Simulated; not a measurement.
# GdB2 (AlB2 type): Hubbard U from linear response, part 4 of 4

What U does linear response give for GdB2 (AlB2 type), and how much does it depend on the protocol?

DFT with U by linear response, scalar-relativistic, plane waves, PAW.

## Step 5: PBE, one shot, started from U = 0, 2×2×2 q-mesh, all-electron atomic projectors

Input file input.yaml:

```yaml
crystal:
  lattice:
    - [3.3061152013, 0.0, 0.0]
    - [-1.6530576006, 2.8631797522, 0.0]
    - [0.0, 0.0, 3.9571721614]
  atoms:
    - { symbol: Gd, position: [0.0, 0.0, 0.0], spin: 7.0 }
    - { symbol: B, position: [0.3333333333, 0.6666666667, 0.5] }
    - { symbol: B, position: [0.6666666667, 0.3333333333, 0.5] }
basis:
  ecutwfc: 420
  ecutrho_ratio: 4
kpoints:
  mp_grid: { grid: [8, 8, 6] }
hamiltonian:
  xc: pbe
  hubbard:
    sites: [{ species: Gd, l: f, u_eff: linear-response }]
    lr: { qmesh: [2, 2, 2] }
    projectors: all-electron-atomic
scf:
  occupations: { method: gaussian, width: 0.05 }
output:
  forces: true
  stress: true
  eigenvalues: true
  populations: true
  hubbard: { sites: [{ species: Gd, l: f }] }
  dos: { projected: true, de: 0.02 }
  write_density: true
  write_potential: true
  elf: true
  volumetric_format: npy
magnetization:
  spin_polarized: true
```

Launch:

```console
$ dft run input.yaml --threads 4 --pin off --max-ram 6144MiB --backend cpu --events-out ev --progress --plain --runs-dir out
```

Standard output:

```text
Warning: output.stress: scf.convergence.dr2_threshold = 1e-7 eV (the SCF's general default) is looser than the 3e-10 eV advised for a printed stress (1e-10 eV for each atom of the cell: 3). What an SCF threshold leaves in a stress goes as its square root, and in the free energy as the threshold itself, and one threshold admits the most on a small cell: of the crystals measured, under no hybrid functional and no lock of the moments, on runs that ended without the residual-converged pass, on stresses that held no estimate of that error, the worst erred by over 100 MPa in a component at 1e-7 eV an atom and by under 5 at 1e-10. Set scf.convergence.dr2_threshold to 3e-10 eV or tighter. The threshold is an SCF's pass mark: one that does not reach it within its budget of iterations ends unconverged, or closes short of it on a stop that the run arms, and scf.convergence.dr2_threshold's page says what that costs each kind of run
Warning: RAYON_NUM_THREADS=4 ignored (pool sized by the plan → 4); use --threads N
Gd: projections on atomic orbitals take those of the free atom [Kr 4d10] 4f7 5s2 5p6 5d1 6s2, of charge +0.00 (hamiltonian.pseudopotentials.projection_atoms); the dataset's partial waves leave at most 2.5e-4 of an orbital's norm unspanned inside its sphere
B: projections on atomic orbitals take those of the free atom [He] 2s2 2p1, of charge +0.00 (hamiltonian.pseudopotentials.projection_atoms); the dataset's partial waves leave at most 3.0e-9 of an orbital's norm unspanned inside its sphere
Engine: dft, aarch64-unknown-linux-gnu
Pseudopotentials: kind: paw
Pseudopotential: Gd, paw, valence charge 18, recommended cutoff 420 eV (normal), Gd.paw
Pseudopotential: B, paw, valence charge 3, recommended cutoff 420 eV (normal), B.paw
Functional definition: PBE
  parameter kappa = 0.804
  parameter beta = 0.06672455060314922
  exchange = pbe_x(kappa = kappa, mu = beta*pi^2/3)
  correlation = pbe_c(beta = beta)
davidson cushion auto → off  (block headroom 4 ≥ Hubbard manifold empty extent 4; pin scf.eigensolver.cushion to override)
LR-U cycle 1: input U_eff = [0.000] eV
Crystal: 3 atoms, lattice volume = 37.459 Å³
Basis set: ecut = 420 eV, 745 PW (Γ), exchange–correlation on 48×48×54 points (8 copies of the dense FFT grid, shifted against one another)
Bands: 20, of which v1, the nominal top of the filled ones, is band 12 counted from 1 (11 counted from 0)
Symmetry: 24 space group operations
Space group: P6/mmm (ITA 191), of the structure as read, at distance tolerance 3.3e-5 Å
Magnetic group: BNS 191.233 (UNI 1463), of the structure as read, at distance tolerance 3.3e-5 Å
k-points: 40 of 384
Non-local potential: Gd, projectors of the file, l = 0: 3, l = 1: 2, l = 2: 2, l = 3: 3
Non-local potential: B, projectors of the file, l = 0: 2, l = 1: 2, l = 2: 1
PAW form: soft (Blöchl's): semilocal exchange-correlation on the pseudo side does not see the compensation charge
PAW one-centre angular grid: Gd, 590 points (default); XC on 64 Gauss nodes
PAW one-centre angular grid: B, 110 points (default); XC on 64 Gauss nodes
Initial density: superposition of atomic densities (chi_scale 0.1, normalization cell, long waves kept (reshape's long-wave potential 0.00 eV rms))
Starting moments: Σ|m| = 7 μB on 1 of 3 sites
Initial wavefunctions: pseudopotential atomic-orbital guess
Functional: x = pbe(κ = 0.804, μ = 0.2195149727645171), c = pbe(β = 0.06672455060314922)
iter 1 solved again at ethr=5.91e-2 eV; its pass at ethr=1.00e-1 eV (dr2=1.42e1 eV) is discarded
SCF iter   1: F=—  HF=-9644.822369 eV  |F-HF|=—  |Δ(HF+E_count)|=         —  Δρ=2.85e-1 (↑1.28e-1 ↓2.85e-1)  dr2=1.42e1  dr2_m=1.39e1  M=6.836 μB ∫|m|=6.943 μB  β_m=1.00  ethr=5.91e-2  ⟨swp⟩=2.0  Hψ=7489  notcnv=0
preconditioner: auto → none  [metal: Δε(μ)=0.019 eV  Ē_g=11.346 eV  σ=0.050 eV  W_gap=0.21  n_scr=8 (ndim 8)  ℏωp=28.5 eV  f_vac=0.000  D(μ)=3.46/eV (n_scr^D=40)  sad-step TF]
iter 2 solved again at ethr=3.51e-3 eV; its pass at ethr=5.91e-2 eV (dr2=8.42e-1 eV) is discarded
SCF iter   2: F=—  HF=-9641.401359 eV  |F-HF|=—  |Δ(HF+E_count)|=    3.42e0  Δρ=6.59e-2 (↑6.59e-2 ↓5.09e-2)  dr2=8.30e-1  dr2_m=1.05e0  M=7.090 μB ∫|m|=7.136 μB  β_m=1.00  ethr=3.51e-3  ⟨swp⟩=3.5  Hψ=7341  notcnv=0  defer=8
SCF iter   3: F=—  HF=-9642.161664 eV  |F-HF|=—  |Δ(HF+E_count)|=   7.60e-1  Δρ=2.31e-2 (↑9.96e-3 ↓2.31e-2)  dr2=3.78e-1  dr2_m=3.65e-2  M=7.168 μB ∫|m|=7.221 μB  β_m=1.00  ethr=3.46e-3  ⟨swp⟩=4.2  Hψ=4562  notcnv=0  defer=7
SCF iter   4: F=—  HF=-9643.688706 eV  |F-HF|=—  |Δ(HF+E_count)|=    1.53e0  Δρ=1.02e-2 (↑1.02e-2 ↓8.19e-3)  dr2=1.05e-1  dr2_m=8.38e-4  M=7.196 μB ∫|m|=7.257 μB  β_m=0.30  ethr=1.57e-3  ⟨swp⟩=3.7  Hψ=3918  notcnv=0  defer=7
Mixer restart at iter 4: flushing history
spin-set hold released at iteration 4 (site moments contracting): the magnetisation degrees of freedom join the quasi-Newton model from the next iteration; the mixer history was flushed
SCF iter   5: F=—  HF=-9644.599150 eV  |F-HF|=—  |Δ(HF+E_count)|=   9.10e-1  Δρ=3.69e-3 (↑3.69e-3 ↓3.39e-3)  dr2=1.08e-2  dr2_m=7.85e-4  M=7.196 μB ∫|m|=7.249 μB  β_m=0.65  ethr=4.36e-4  ⟨swp⟩=3.6  Hψ=3995  notcnv=0  defer=4
SCF iter   6: F=—  HF=-9645.830374 eV  |F-HF|=—  |Δ(HF+E_count)|=    1.23e0  Δρ=2.76e-2 (↑2.76e-2 ↓1.56e-2)  dr2=9.46e-1  dr2_m=1.60e-2  M=7.145 μB ∫|m|=7.214 μB  β_m=0.46  ethr=4.49e-5  ⟨swp⟩=5.4  Hψ=6409  notcnv=0  defer=7
SCF iter   7: F=—  HF=-9645.494180 eV  |F-HF|=—  |Δ(HF+E_count)|=   3.36e-1  Δρ=1.25e-3 (↑1.12e-3 ↓1.25e-3)  dr2=3.90e-4  dr2_m=3.63e-4  M=7.218 μB ∫|m|=7.273 μB  β_m=0.47  ethr=4.49e-5  ⟨swp⟩=5.2  Hψ=6410  notcnv=0  defer=4
[... 9 lines left out ...]
SCF 1 converged in 16 iterations: F = -9645.495648 eV  dr2 = 9.74e-13
LR-U reference ψ shed before the perturbed-orbit SCFs — 0.02 GiB of wavefunction and exchange-operator storage released
NSCF: frozen V_eff on 40 k-points
NSCF: frozen V_eff on 168 k-points
DFPT response loops at q = (0, -0.5, 0) (fractional): preconditioner auto → Kerker (q_TF=auto, 2.533 Å⁻¹) (partly filled bands, converged f_vac=0.000); β = 1.00, the filter's whole step (`scf.mixing.beta` (0.30) is not read by the response loops under this deck's `scf.mixing.preconditioner`; to damp them name `kerker` or `kerker_dos`, under which they read `scf.mixing.beta`, and type it under 1.00, their step now; both keys bind the ground state too); Broyden in place of MSR1
NSCF: frozen V_eff on 168 k-points
DFPT response loops at q = (0, -0.5, -0.5) (fractional): mixed as the last ones told, above
NSCF: frozen V_eff on 40 k-points
DFPT response loops at q = (0, 0, 0) (fractional): mixed as the last ones told, above
NSCF: frozen V_eff on 80 k-points
DFPT response loops at q = (0, 0, -0.5) (fractional): mixed as the last ones told, above
LR-U cycle 1: largest |computed − input| of the U and V asked for = 4.1801 eV
LR-U result after 1 cycle(s), on the 2×2×2 q mesh at shift [0, 0, 0]:
  orbit [0]: n₀ = 7.1055, χ₀ = -0.0846 eV⁻¹, χ = -0.0625 eV⁻¹, U = 4.180 eV (written back: yes)
  q = [0.0000, 0.0000, 0.0000], weight 0.1250: sites [0] shifted on 40 pairs of k-points with 20 bands, 6 passes, the loops' stops and last bands leave some 1.0e-5 eV⁻¹ in χ
  q = [0.0000, 0.0000, -0.5000], weight 0.1250: sites [0] shifted on 40 pairs of k-points with 20 bands, 7 passes, the loops' stops and last bands leave some 9.7e-6 eV⁻¹ in χ
  q = [0.0000, -0.5000, 0.0000], weight 0.3750: sites [0] shifted on 84 pairs of k-points with 20 bands, 6 passes, the loops' stops and last bands leave some 1.1e-5 eV⁻¹ in χ
  q = [0.0000, -0.5000, -0.5000], weight 0.3750: sites [0] shifted on 84 pairs of k-points with 20 bands, 6 passes, the loops' stops and last bands leave some 1.0e-5 eV⁻¹ in χ
[... 1 line left out ...]
preconditioner: auto → none  [metal: Δε(μ)=0.040 eV  Ē_g=12.796 eV  σ=0.050 eV  W_gap=0.41  n_scr=8 (ndim 8)  ℏωp=28.5 eV  f_vac=0.000  D(μ)=1.33/eV (n_scr^D=8)  sad-step TF]
[... 1 line left out ...]
SCF iter   3: F=—  HF=-9641.758811 eV  |F-HF|=—  |Δ(HF+E_count)|=    1.92e0  Δρ=1.15e-2 (↑8.24e-3 ↓1.15e-2)  dr2=1.62e-1  dr2_m=2.44e-3  M=7.274 μB ∫|m|=7.384 μB  β_m=1.00  ethr=3.10e-3  ⟨swp⟩=3.4  Hψ=3411  notcnv=0  defer=112
SCF iter   4: F=—  HF=-9643.557443 eV  |F-HF|=—  |Δ(HF+E_count)|=    1.80e0  Δρ=4.98e-3 (↑4.98e-3 ↓3.98e-3)  dr2=2.09e-2  dr2_m=1.03e-3  M=7.264 μB ∫|m|=7.374 μB  β_m=0.30  ethr=6.74e-4  ⟨swp⟩=2.6  Hψ=3459  notcnv=0  defer=123
SCF iter   5: F=—  HF=-9644.459306 eV  |F-HF|=—  |Δ(HF+E_count)|=   9.02e-1  Δρ=2.61e-3 (↑2.44e-3 ↓2.61e-3)  dr2=1.85e-3  dr2_m=1.95e-3  M=7.259 μB ∫|m|=7.366 μB  β_m=0.30  ethr=8.69e-5  ⟨swp⟩=3.1  Hψ=3470  notcnv=0  defer=125
Mixer restart at iter 5: flushing history
spin-set hold released at iteration 5 (site moments contracting): the magnetisation degrees of freedom join the quasi-Newton model from the next iteration; the mixer history was flushed
SCF iter   6: F=—  HF=-9644.889005 eV  |F-HF|=—  |Δ(HF+E_count)|=   4.30e-1  Δρ=3.22e-3 (↑1.34e-3 ↓3.22e-3)  dr2=1.27e-3  dr2_m=1.54e-3  M=7.259 μB ∫|m|=7.364 μB  β_m=0.65  ethr=7.71e-6  ⟨swp⟩=2.2  Hψ=2955  notcnv=0  defer=125
SCF iter   7: F=—  HF=-9645.330101 eV  |F-HF|=—  |Δ(HF+E_count)|=   4.41e-1  Δρ=6.21e-3 (↑6.21e-3 ↓2.18e-3)  dr2=3.84e-2  dr2_m=2.20e-3  M=7.258 μB ∫|m|=7.352 μB  β_m=0.50  ethr=5.31e-6  ⟨swp⟩=4.2  Hψ=4906  notcnv=0  defer=124
SCF iter   8: F=—  HF=-9645.314127 eV  |F-HF|=—  |Δ(HF+E_count)|=   1.60e-2  Δρ=1.13e-3 (↑1.13e-3 ↓9.79e-4)  dr2=1.26e-4  dr2_m=3.69e-4  M=7.257 μB ∫|m|=7.356 μB  β_m=0.58  ethr=5.31e-6  ⟨swp⟩=3.4  Hψ=4048  notcnv=0  defer=124
SCF iter   9: F=—  HF=-9645.314295 eV  |F-HF|=—  |Δ(HF+E_count)|=   1.68e-4  Δρ=4.79e-4 (↑4.12e-4 ↓4.79e-4)  dr2=2.13e-5  dr2_m=6.60e-5  M=7.257 μB ∫|m|=7.356 μB  β_m=0.71  ethr=5.26e-7  ⟨swp⟩=2.3  Hψ=2904  notcnv=0  defer=121
SCF iter  10: F=—  HF=-9645.314360 eV  |F-HF|=—  |Δ(HF+E_count)|=   6.52e-5  Δρ=1.77e-4 (↑1.77e-4 ↓1.15e-4)  dr2=3.04e-5  dr2_m=4.45e-6  M=7.257 μB ∫|m|=7.356 μB  β_m=0.61  ethr=8.86e-8  ⟨swp⟩=2.2  Hψ=2742  notcnv=0  defer=121
SCF iter  11: F=-9645.314351 eV  HF=-9645.314351 eV  |F-HF|=7.53e-8  |Δ(HF+E_count)|=   9.15e-6  Δρ=1.41e-5 (↑1.10e-5 ↓1.41e-5)  dr2=3.98e-9  dr2_m=5.25e-8  M=7.257 μB ∫|m|=7.356 μB  ethr=4.17e-10  ⟨swp⟩=12.8  Hψ=13787  notcnv=0
SCF 2 converged in 11 iterations: F = -9645.314351 eV  dr2 = 3.98e-9
SCF converged after 11 iterations
Magnetization: 7.2566 μB (15.6283 up, 8.3717 down)
Absolute magnetization: 7.3556 μB (∫|ρ↑−ρ↓|, with the PAW one-centre terms)
Spin contamination: 0.0227 ħ² per cell (⟨S²⟩ above its minimum at these occupations)
Per-site moments (μB) at R_I (Å): [(7.041703827470775, 1.1340576146151886), (-0.01727216028870146, 0.7873744318500091), (-0.017272160288701387, 0.7873744318500091)]
Free energy (F): -9645.314351 eV
Harris-Foulkes:  -9645.314351 eV  (|F-HF|=7.53e-8)
Internal energy: -9645.313651 eV  (E = F + TS)
E sigma→0 (E₀):  -9645.314001 eV
Entropy (-TS):   -0.000700 eV (-0.233 meV/atom)
Fermi energy:    14.177485 eV
--- Per-component energies (eV) ---
  E_band       = 58.360025
  E_kinetic    = 504.177029
  E_local      = -1927.146078  (includes V_loc(G=0)·N_el)
  E_nonlocal   = 304.524389
  E_hartree    = 814.715261
  E_xc         = -300.637559
  E_vxc        = -333.356058  (∫ρ·V_xc dr)
  E_hubbard    = 0.118699  (on-site DFT+U / exact-exchange correction)
  E_vhub       = -14.480379  (the Hubbard potential's part of the band-sum identity)
  E_paw        = -6603.054137  (= ΣΔE_a)
  E_vpaw       = -104.787902  (= ΣTr[D̂ρ^β])
  E_aug_tail   = -0.000005  (compensation charges beyond the density's cutoff)
  E_ewald      = -2438.011249
  E_smearing   = -0.000700  (= −TS)
  E_closure    = -0.000000  (closes the sum)
  Σ components = -9645.314351   (vs F -9645.314351, Δ=0.00e0)
--- Forces (eV/Å), atoms counted from 1 ---
  atom   1  Gd    -0.00000000    -0.00000000     0.00000000
  atom   2  B     -0.00000000    -0.00000000     0.00000000
  atom   3  B      0.00000000     0.00000000     0.00000000
  max |Σ_I F_I| component: 7.40e-17 eV/Å
--- Stress (GPa, compression-positive) ---
       -0.109359       0.000000      -0.000000
       -0.000000      -0.109359       0.000000
       -0.000000       0.000000      -0.125633
  P = ⅓ Tr σ = -0.1148 GPa (-1.148 kbar)
--- Band table (eV; the first three rows and the last of 80) ---
  k-point 0 ↑: bands = ["-29.9197", "-7.3940", "-6.8071", "-6.8071", "3.5261", "8.1445", "8.2564", "8.3627", "8.3627", "8.4121", "8.4121", "8.5307", "12.8768", "13.1637", "13.4432", "13.4432", "19.0491", "19.0491", "19.6729", "19.7772"]
  k-point 1 ↑: bands = ["-29.9177", "-7.4745", "-6.8029", "-6.8029", "3.8843", "8.1449", "8.2487", "8.3452", "8.3452", "8.4240", "8.4240", "8.5308", "11.3856", "13.6686", "13.6686", "14.5242", "18.3432", "18.3432", "18.4878", "18.4878"]
  k-point 2 ↑: bands = ["-29.9136", "-7.6292", "-6.7944", "-6.7944", "4.7407", "8.1457", "8.2482", "8.3114", "8.3114", "8.4485", "8.4485", "8.5308", "9.8111", "14.2699", "14.2699", "15.8490", "17.2156", "17.2156", "17.3234", "17.3234"]
  k-point 39 ↓: bands = ["-26.6449", "-5.6311", "-5.2384", "-5.1132", "6.8270", "7.9169", "11.3003", "13.6138", "14.1666", "17.5806", "17.6886", "17.7115", "17.7386", "17.8237", "17.8688", "17.9296", "20.6038", "21.9513", "22.0834", "22.6684"]
Occupation matrices written to <dir>
--- Löwdin populations: 3 sites ---
  site symbol       q [e]    m [muB]
     0     Gd     17.4210     7.2831
     1      B      3.2786    -0.0126
     2      B      3.2786    -0.0126
  spilling = 0.000907 (of n_electrons = 24.000000)
--- Occupation matrices: 1 shell (run DFT+U table (all-electron-atomic); ε = 1.65e-3) ---
  Gd0 f_4F: site group D6h (6/mmm)
  Gd0 f_4F up     Tr n = 6.9923  λ = 0.999 0.999 0.999 0.999 0.999 0.999 0.999  [7× z3 0.14 E1u(0.29)]
  Gd0 f_4F dn     Tr n = 0.0496  λ = 0.003 0.004 0.006 0.008 0.008 0.011 0.011  [2× x(x2-3y2) 0.50 B1u(0.50) | 3× z3 0.33 E1u(0.67) | 2× z(x2-y2) 0.50 E2u(1.00)]
  Tr n, λ and their labels are of the run-group-symmetrised matrices; stabiliser: 24 of 48 elements of G0×{1,Θ} (closed), max defect 3.0e-15 at τ = 3.5e-4
```

Wall time 33 s (4 threads of Arm Neoverse N1, shared host); peak memory 0.59 GiB.

This gives: volume 12.486 Å³/atom, pressure -0.11 GPa, a metal on this mesh, moments in the atoms' spheres Gd 7.04 μB.

U = χ0⁻¹ − χ⁻¹ is taken from the full response matrices; their on-site elements and the result:

```tsv
shell on atoms	occupation in the state that responds	χ0 (1/eV)	χ (1/eV)	U (eV)
Gd 1	7.11	-0.0846	-0.0625	4.18
```

The density of states, summed over windows 1 eV wide (Fermi level at zero):

```tsv
from	to	up	down	Gd 4f	B 2p	Gd 5d
-7	-6	0.59	0.09	0.36	0.15	0.05
-6	-5	6.70	0.38	6.46	0.31	0.10
-5	-4	0.39	0.24	0.09	0.29	0.09
-4	-3	0.41	0.37	0.02	0.51	0.13
-3	-2	0.80	0.70	0.02	1.04	0.29
-2	-1	0.95	0.99	0.02	1.29	0.49
-1	0	0.81	0.59	0.01	0.75	0.57
0	1	0.32	0.57	0.02	0.26	0.56
1	2	0.06	0.15	0.02	0.05	0.13
```

Below -7 eV the file holds 1.9 more states, down to its end at -10 eV.

## Step 6: The protocols side by side

The summary covers parts 1 to 4.

| protocol | U (eV) | gap with that U (eV) | pressure (GPa) | wall time | CPU time |
| --- | --- | --- | --- | --- | --- |
| PBE, one shot, started from U = 0, 2×2×2 q-mesh, all-electron orthogonalised atomic projectors | 5.60 on Gd | metal | 0.1 | 33 s | 2 min |
| PBE, self-consistent, started from U = 6 eV on Gd, 2×2×2 q-mesh, all-electron orthogonalised atomic projectors | 5.71 on Gd | metal | 0.1 | 59 s | 3.6 min |
| PBEsol, one shot, started from U = 6 eV on Gd, 2×2×2 q-mesh, all-electron orthogonalised atomic projectors | 5.92 on Gd | metal | -4.2 | 30 s | 1.8 min |
| PBE, one shot, started from U = 0, 2×2×2 q-mesh, all-electron atomic projectors | 4.18 on Gd | metal | -0.1 | 33 s | 2 min |

U on the Gd atoms ranges from 4.2 to 5.9 eV over these protocols: it depends on the protocol, as the rows show. The base state had no gap (PBE+U); with the computed U the gap is zero in every run. With a Hubbard U or exact exchange the result depends on the state in which the open shell ends, and a lower one can't be excluded. Spin–orbit coupling is left out, though the cell holds Gd; it splits the 4f levels.
